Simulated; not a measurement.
# Ga2BiP (ordered alloy on zincblende lattice): Wannier runs under varied settings

Which of these Wannier inputs for Ga2BiP (ordered alloy on zincblende lattice) end well? Each is run as it stands.

Program: an electronic-structure code. Level of theory: plane waves, PAW; the settings change from run to run, as each input shows. These are calculated values, not measurements.

1 further run of the same task is left out (it didn't finish). Runs told in other sessions of the task aren't counted.

**1. The system as given**

The structure is trigonal, space group R3m (No. 160). The conventional cell has a = 4.166 Å, b = 4.166 Å, c = 20.595 Å, α = 90.00°, β = 90.00°, γ = 120.00°. P (site symmetry 3m) has 4 Ga at 2.36 to 2.49 Å in its first shell of neighbours. Bi (site symmetry 3m) is surrounded by 4 Ga at 2.65 to 2.75 Å. Ga (site symmetry 3m) has 3 P at 2.49 Å and 1 Bi at 2.75 Å in its first shell of neighbours. Around Ga (site symmetry 3m) lie 1 P at 2.36 Å and 3 Bi at 2.65 Å.

As a file:

```xyz
4
Lattice="2.0831 1.2027 6.8650 -2.0831 1.2027 6.8650 0.0000 -2.4053 6.8650" Properties=species:S:1:pos:R:3 pbc="T T T"
P     0.0000    0.0000   -0.0028
Bi    0.0000    0.0000   10.3231
Ga    0.0000    0.0000   13.0711
Ga    0.0000    0.0000    2.3523
```

The cell was relaxed beforehand with r2SCAN; those runs aren't shown. No run includes spin-orbit coupling, which matters for Bi.

**2. Run 1**

Input file input.yaml:

```yaml
crystal:
  lattice:
    - [2.0830587626, 1.2026545373, 6.8649705947]
    - [-2.0830587626, 1.2026545373, 6.8649705947]
    - [0.0, -2.4053090747, 6.8649705947]
  atoms:
    - { symbol: P, position: [-0.0001383376, -0.0001383376, -0.0001383376] }
    - { symbol: Bi, position: [0.5012464725, 0.5012464725, 0.5012464725] }
    - { symbol: Ga, position: [0.6346737684, 0.6346737684, 0.6346737684] }
    - { symbol: Ga, position: [0.1142180967, 0.1142180967, 0.1142180967] }
kpoints:
  mp_grid: { grid: [6, 6, 6] }
  band_path:
    path:
      - [[0.0, 0.0, 0.0], [-0.5, -0.5, -0.5], [-0.5, -0.187127021751, -0.812872978249]]
      - [[-0.187127021751, 0.187127021751, -0.5], [1.539529801503e-16, 4.793449076821e-17, -0.5], [0.0, 0.0, 0.0], [1.265577479559e-16, 0.3435635108755, -0.3435635108755]]
      - [[-0.3435635108755, 2.518998861501e-17, -0.6564364891245], [-0.5, 9.586898153642e-17, -0.5], [0.0, 0.0, 0.0]]
    npoints: 10
hamiltonian:
  xc: pbe
scf:
  occupations: { method: fermi_dirac, width: 0.02 }
  n_extra_bands: 6
output:
  forces: false
  stress: false
  eigenvalues: true
  wannier:
    kmesh: [4, 4, 4]
    projections: [{ species: P, l: p, shell: 3 }]
    minimise: true
    write_hr: true
    conv_tol: 1.0e-08
    max_iter: 1000
```

Command:

```bash
> dft run input.yaml --threads 4 --pin off --max-ram 3686MiB --backend cpu --events-out ev --progress --plain --runs-dir out
```

What it wrote, cut to the lines that bear on the results:

```text
Warning: RAYON_NUM_THREADS=4 ignored (pool sized by the plan → 4); use --threads N
[...]
scf.n_extra_bands = 6 over 23 filled bands (N_el = 46.0): the run solves 29 bands
[...]
Pseudopotentials: kind: paw
Pseudopotential: P, paw, valence charge 5, recommended cutoff 420 eV (normal), P.paw
Pseudopotential: Bi, paw, valence charge 15, recommended cutoff 420 eV (normal), Bi.paw
Pseudopotential: Ga, paw, valence charge 13, recommended cutoff 420 eV (normal), Ga.paw
Functional definition: PBE
[...]
Crystal: 4 atoms, lattice volume = 103.189 Å³
Basis set: ecut = 420 eV, 1973 PW (Γ), FFT grids on a1−a3, a2−a3, a3
Bands: 29, of which v1, the nominal top of the filled ones, is band 23 counted from 1 (22 counted from 0)
Symmetry: 6 space group operations
Space group: R3m (ITA 160), of the structure as read, at distance tolerance 4.7e-5 Å
k-points: 32 of 216 (time reversal used)
[...]
SCF iter   1: F=—  HF=-20718.556565 eV  |F-HF|=—  |Δ(HF+E_count)|=         —  Δρ=1.94e-3  dr2=1.36e-2  ethr=1.77e-3  ⟨swp⟩=7.2  Hψ=4526  notcnv=0
[...]
SCF iter   7: F=-20718.553656 eV  HF=-20718.553656 eV  |F-HF|=3.64e-8  |Δ(HF+E_count)|=   9.30e-7  Δρ=4.81e-6  dr2=3.58e-8  ethr=2.17e-10  ⟨swp⟩=8.9  Hψ=3243  notcnv=0
[...]
NSCF: frozen V_eff on 73 k-points
NSCF: frozen V_eff on 16 k-points
WARN: eigensolver did not converge in 8 slots of this pass, the one above among them; of largest residual over every band (k=15): 1 band(s) unlocked (lowest unlocked band 27, counted from 0; max residual 1.21e-3 eV among the unlocked bands, 1.21e-3 eV over every band); of lowest unlocked [...]
the Wannier pass solved 16 of the 64 points of its mesh, and has the states at the others by symmetry: states obtained by the crystal's operations at points that were solved too leave a residual of 1.74e-13 eV (read by the count's bands and the next), within 1.11e-5 eV
SCF converged after 7 iterations
Free energy (F): -20718.553656 eV
[...]
E sigma→0 (E₀):  -20718.553317 eV
Entropy (-TS):   -0.000678 eV (-0.169 meV/atom)
Fermi energy:    8.041831 eV
[...]
--- Band table (eV; the first three rows and the last of 32) ---
[...]
Wannier search: line search 1 of at most 1000: gauge-dependent spread (as the search counts it) 0.6762336 Å², largest recent change 8.8e-2 Å² and fall left 4.9e-4 Å² against conv_tol 1.0e-8 Å², 0 stops escaped
```

Wall time 6.3 s (4 threads of Arm Neoverse V1, shared host); peak memory 0.42 GiB.

The run ended, but the log doubts its result. The cause: the eigensolver left some bands unconverged. The analysis is set aside.

**3. Run 2**

Changes to input.yaml since step 2:

```diff
@@ -22,3 +22,3 @@
   occupations: { method: fermi_dirac, width: 0.02 }
-  n_extra_bands: 6
+  n_extra_bands: 16
 output:
@@ -28,7 +28,14 @@
   wannier:
-    kmesh: [4, 4, 4]
-    projections: [{ species: P, l: p, shell: 3 }]
+    kmesh: [6, 6, 6]
+    projections:
+      - { species: P, l: s, shell: 3 }
+      - { species: P, l: p, shell: 3 }
+      - { species: Bi, l: s, shell: 6 }
+      - { species: Bi, l: p, shell: 6 }
+      - { species: Ga, l: s, shell: 4 }
+      - { species: Ga, l: p, shell: 4 }
     minimise: true
     write_hr: true
-    conv_tol: 1.0e-08
+    conv_tol: 0.001
     max_iter: 1000
+    disentanglement: { window: [-17.67, 24.33], frozen_window: [0.33, 9.83] }
```

Command:

```bash
> dft run input.yaml --threads 4 --pin off --max-ram 3686MiB --backend cpu --events-out ev --progress --plain --runs-dir out
```

What it wrote:

```text
Warning: RAYON_NUM_THREADS=4 ignored (pool sized by the plan → 4); use --threads N
basis.fft_grid_basis auto: the FFT boxes are laid along the combinations [[1, 0, -1], [0, 1, -1], [0, 0, 1]] of the cell's own vectors, 4.166, 4.166 and 7.274 Å long. The dense box has 30×30×50 points. Along the cell's own vectors, as sized, it would have 50×50×50, 2.78 times as many. Of the 6 symmetry operations that the crystal satisfies within crystal.symmetry.tolerance (time reversal apart; of a slab, those that keep its plane) the dense box along the cell's own vectors carries 6, and the one as laid loses 4 of those. basis.fft_grid_basis: typed keeps the cell's own vectors: state it where this run's energies or levels are differenced outside the engine with another run's, or held beside a run that keeps those vectors.
scf.n_extra_bands = 16 over 23 filled bands (N_el = 46.0): the run solves 39 bands
Engine: dft, aarch64-unknown-linux-gnu
[... 5 set-up lines as earlier in the session ...]
  parameter kappa = 0.804
  parameter beta = 0.06672455060314922
  exchange = pbe_x(kappa = kappa, mu = beta*pi^2/3)
  correlation = pbe_c(beta = beta)
Crystal: 4 atoms, lattice volume = 103.189 Å³
Basis set: ecut = 420 eV, 1973 PW (Γ), FFT grids on a1−a3, a2−a3, a3
Bands: 39, of which v1, the nominal top of the filled ones, is band 23 counted from 1 (22 counted from 0)
[... 2 set-up lines as earlier in the session ...]
k-points: 32 of 216 (time reversal used)
Non-local potential: P, projectors of the file, l = 0: 2, l = 1: 2, l = 2: 2
Non-local potential: Bi, projectors of the file, l = 0: 2, l = 1: 2, l = 2: 2, l = 3: 2
Non-local potential: Ga, projectors of the file, l = 0: 2, l = 1: 2, l = 2: 3, l = 3: 1
PAW form: soft (Blöchl's): semilocal exchange-correlation on the pseudo side does not see the compensation charge
PAW one-centre angular grid: P, 110 points (default); XC on 64 Gauss nodes
PAW one-centre angular grid: Bi, 590 points (default); XC on 64 Gauss nodes
PAW one-centre angular grid: Ga, 590 points (default); XC on 64 Gauss nodes
Initial density: superposition of atomic densities (neutral atoms: chi_scale 0, normalization atom), corrected by the library's trained network
Initial wavefunctions: pseudopotential atomic-orbital guess
Functional: x = pbe(κ = 0.804, μ = 0.2195149727645171), c = pbe(β = 0.06672455060314922)
SCF iter   1: F=—  HF=-20718.557276 eV  |F-HF|=—  |Δ(HF+E_count)|=         —  Δρ=1.95e-3  dr2=1.41e-2  ethr=1.77e-3  ⟨swp⟩=7.1  Hψ=6572  notcnv=0  defer=77
preconditioner: auto → Resta (q_TF=auto, 2.385 Å⁻¹)  ε∞=2.5  [insulator: Δε(μ)=0.079 eV  Ē_g=20.400 eV  σ=0.020 eV  W_gap=0.67  n_scr=28 (ndim 8)  ℏωp=24.8 eV  f_vac=0.045  D(μ)=0.45/eV (n_scr^D=0)  ε∞_Penn≈2.5]
SCF iter   2: F=—  HF=-20718.553341 eV  |F-HF|=—  |Δ(HF+E_count)|=   3.93e-3  Δρ=8.46e-4  dr2=9.35e-4  ethr=3.06e-5  ⟨swp⟩=3.3  Hψ=2298  notcnv=0  defer=279
SCF iter   3: F=—  HF=-20718.553486 eV  |F-HF|=—  |Δ(HF+E_count)|=   1.45e-4  Δρ=3.91e-4  dr2=2.07e-4  ethr=2.03e-6  ⟨swp⟩=2.0  Hψ=1571  notcnv=0  defer=279
SCF iter   4: F=—  HF=-20718.553617 eV  |F-HF|=—  |Δ(HF+E_count)|=   1.31e-4  Δρ=1.97e-4  dr2=4.76e-5  ethr=4.51e-7  ⟨swp⟩=2.0  Hψ=1530  notcnv=0  defer=279
SCF iter   5: F=—  HF=-20718.553649 eV  |F-HF|=—  |Δ(HF+E_count)|=   3.15e-5  Δρ=5.55e-5  dr2=4.71e-6  ethr=1.03e-7  ⟨swp⟩=2.0  Hψ=1546  notcnv=0  defer=279
SCF iter   6: F=—  HF=-20718.553655 eV  |F-HF|=—  |Δ(HF+E_count)|=   6.15e-6  Δρ=2.03e-5  dr2=5.20e-7  ethr=1.02e-8  ⟨swp⟩=2.1  Hψ=1555  notcnv=0  defer=279
SCF iter   7: F=-20718.553656 eV  HF=-20718.553656 eV  |F-HF|=3.63e-8  |Δ(HF+E_count)|=   8.65e-7  Δρ=6.29e-6  dr2=6.62e-8  ethr=2.17e-10  ⟨swp⟩=10.1  Hψ=6409  notcnv=0
SCF 1 converged in 7 iterations: F = -20718.553656 eV  dr2 = 6.62e-8
NSCF: frozen V_eff on 73 k-points
NSCF: frozen V_eff on 34 k-points
the Wannier pass solved 34 of the 216 points of its mesh, and has the states at the others by symmetry: states obtained by the crystal's operations at points that were solved too leave a residual of 1.87e-13 eV (read by the count's bands and the next), within 5.56e-6 eV
NSCF: frozen V_eff on 34 k-points
the Wannier pass solved 34 of the 216 points of its mesh, and has the states at the others by symmetry: states obtained by the crystal's operations at points that were solved too leave a residual of 3.05e-13 eV (read by the count's bands and the next), within 5.56e-6 eV
SCF converged after 7 iterations
Free energy (F): -20718.553656 eV
Harris-Foulkes:  -20718.553656 eV  (|F-HF|=3.63e-8)
Internal energy: -20718.552978 eV  (E = F + TS)
E sigma→0 (E₀):  -20718.553317 eV
Entropy (-TS):   -0.000678 eV (-0.169 meV/atom)
Fermi energy:    8.041815 eV
--- Per-component energies (eV) ---
  E_band       = -254.149471
  E_kinetic    = 603.936511
  E_local      = -6143.554444  (includes V_loc(G=0)·N_el)
  E_nonlocal   = 1440.240698
  E_hartree    = 2639.348126
  E_xc         = -349.627277
  E_vxc        = -319.374034  (∫ρ·V_xc dr)
  E_paw        = -15209.448029  (= ΣΔE_a)
  E_vpaw       = -1114.088134  (= ΣTr[D̂ρ^β])
  E_aug_tail   = -0.000668  (compensation charges beyond the density's cutoff)
  E_ewald      = -3699.447895
  E_smearing   = -0.000678  (= −TS)
  E_closure    = -0.000000  (closes the sum)
  Σ components = -20718.553656   (vs F -20718.553656, Δ=0.00e0)
--- Band table (eV; the first three rows and the last of 32) ---
  k-point 0: bands = ["-14.6330", "-14.6330", "-14.6319", "-14.5820", "-14.5820", "-7.5743", "-7.5291", "-7.5291", "-7.4900", "-7.4900", "-7.1744", "-7.1181", "-7.1181", "-7.0711", "-7.0711", "-4.7721", "-3.1977", "1.0447", "5.8749", "5.8749", "6.9251", "7.2998", "8.3286", "8.3286", "8.4503", "10.6753", "10.6753", "11.0939", "11.8892", "11.8892", "13.6954", "14.7882", "16.6848", "16.7131", "16.7131", "17.7638", "17.7638", "17.9258", "18.5538"]
  k-point 1: bands = ["-14.6356", "-14.6295", "-14.6273", "-14.5833", "-14.5785", "-7.5726", "-7.5344", "-7.5252", "-7.4917", "-7.4882", "-7.1732", "-7.1303", "-7.1139", "-7.0754", "-7.0729", "-4.5020", "-3.0283", "1.1658", "4.2607", "5.5714", "5.6352", "6.8249", "7.6290", "8.6089", "9.7939", "10.5527", "11.3298", "11.5292", "12.5029", "12.7354", "14.6108", "14.9889", "15.3665", "16.3468", "16.3645", "17.2980", "17.4505", "17.9906", "19.1582"]
  k-point 2: bands = ["-14.6406", "-14.6242", "-14.6195", "-14.5846", "-14.5697", "-7.5754", "-7.5386", "-7.5190", "-7.4949", "-7.4828", "-7.1825", "-7.1420", "-7.1054", "-7.0824", "-7.0764", "-3.7732", "-2.7074", "1.1633", "2.7053", "3.9430", "5.0950", "5.6628", "6.7511", "8.9150", "10.0835", "10.7920", "12.3386", "12.9241", "12.9995", "13.8818", "13.9918", "14.3722", "16.0400", "16.4025", "16.9582", "17.9838", "19.0925", "20.5877", "20.8234"]
  k-point 31: bands = ["-14.6330", "-14.6330", "-14.6318", "-14.5821", "-14.5821", "-7.5740", "-7.5289", "-7.5289", "-7.4897", "-7.4897", "-7.1762", "-7.1187", "-7.1187", "-7.0711", "-7.0711", "-4.3075", "-3.9822", "2.9802", "3.6444", "5.9443", "5.9443", "7.6295", "7.9893", "7.9893", "9.5394", "11.2439", "11.2439", "11.9805", "12.1040", "12.1040", "13.8263", "15.0962", "15.4952", "15.4952", "15.8867", "16.3731", "16.3731", "17.0396", "19.0781"]
Wannier search: line search 1 of at most 1000: gauge-dependent spread (as the search counts it) 11.2712022 Å², largest recent change 4.6e0 Å² and fall left 1.5e-2 Å² against conv_tol 1.0e-3 Å², 0 stops escaped
```

Wall time 31 s (4 threads of Arm Neoverse V1, shared host); peak memory 0.76 GiB.

The windows are typed on the program's own energy scale, on which the last band filled by count tops at 8.33 eV (the bands overlap, so it is not filled everywhere).

The head of wannier.spreads.toml:

```toml
omega_i_ang2 = 25.560456883355414
omega_d_ang2 = 0.05608543097760224
omega_od_ang2 = 3.427841001453792
omega_total_ang2 = 29.04438331578681
least_projectability = 0.7535756375660054
b_vectors_match_mmn = true
n_iter = 24
converged = true
rejected_fitted_steps = 0
dis_converged = true
dis_n_iter = 1406
dis_n_moved = 0
dis_level_miss = 0.008843976373497757
```

The functions (centres in Å, on-site energies from the highest level of the last filled band):

```tsv
n	x	y	z	spread (Å²)	on-site (eV)	nearest atoms	distance (Å)
1	-0.498	-0.288	0.175	1.420	-2.845	P1	0.60
2	0.000	0.000	-0.667	1.432	-2.636	P1	0.66
3	0.498	-0.288	0.175	1.420	-2.845	P1	0.60
4	0.000	0.575	0.175	1.420	-2.845	P1	0.60
5	0.647	-0.374	10.627	1.941	-1.739	Bi2	0.81
6	0.000	0.000	9.605	1.850	-1.887	Bi2	0.72
7	-0.647	-0.374	10.627	1.941	-1.740	Bi2	0.81
8	0.000	0.747	10.627	1.941	-1.740	Bi2	0.81
9	-0.687	0.397	12.801	1.924	0.373	Ga3	0.84
10	0.632	0.365	2.065	2.010	0.385	Ga4	0.78
11	0.000	0.000	13.897	1.999	0.369	Ga3	0.83
12	0.687	0.397	12.801	1.924	0.373	Ga3	0.84
13	0.000	-0.794	12.801	1.924	0.373	Ga3	0.84
14	0.000	0.000	3.147	1.876	0.176	Ga4	0.79
15	-0.632	0.365	2.065	2.010	0.385	Ga4	0.78
16	0.000	-0.729	2.065	2.010	0.385	Ga4	0.78
```

Along the path each interpolated band stays within 0.42, 0.20, 0.01, 0.01, 0.02, 0.02, 0.03, 0.02, 0.06, 0.23, 0.41, 0.68 and so on, 0.78 at most for the rest, eV of the nearest computed level, from the lowest band up; bands outside the frozen window needn't match, and between the mesh's points a coarse mesh lets the others stray too.

**4. Summary**

```tsv
run	settings	ended	result	fault	time
1	PBE, 3 functions, 4×4×4	ended with warnings		the eigensolver left some bands unconverged	6.3 s
2	PBE, 16 functions, 6×6×6, window -17.67 to 24.33 eV, frozen 0.33 to 9.83 eV	converged	spread 29.04 Å²		31 s
```

**Reading.** 1 ended with warnings, 1 converged. These values shouldn't be quoted for the material: the settings weren't chosen for accuracy.
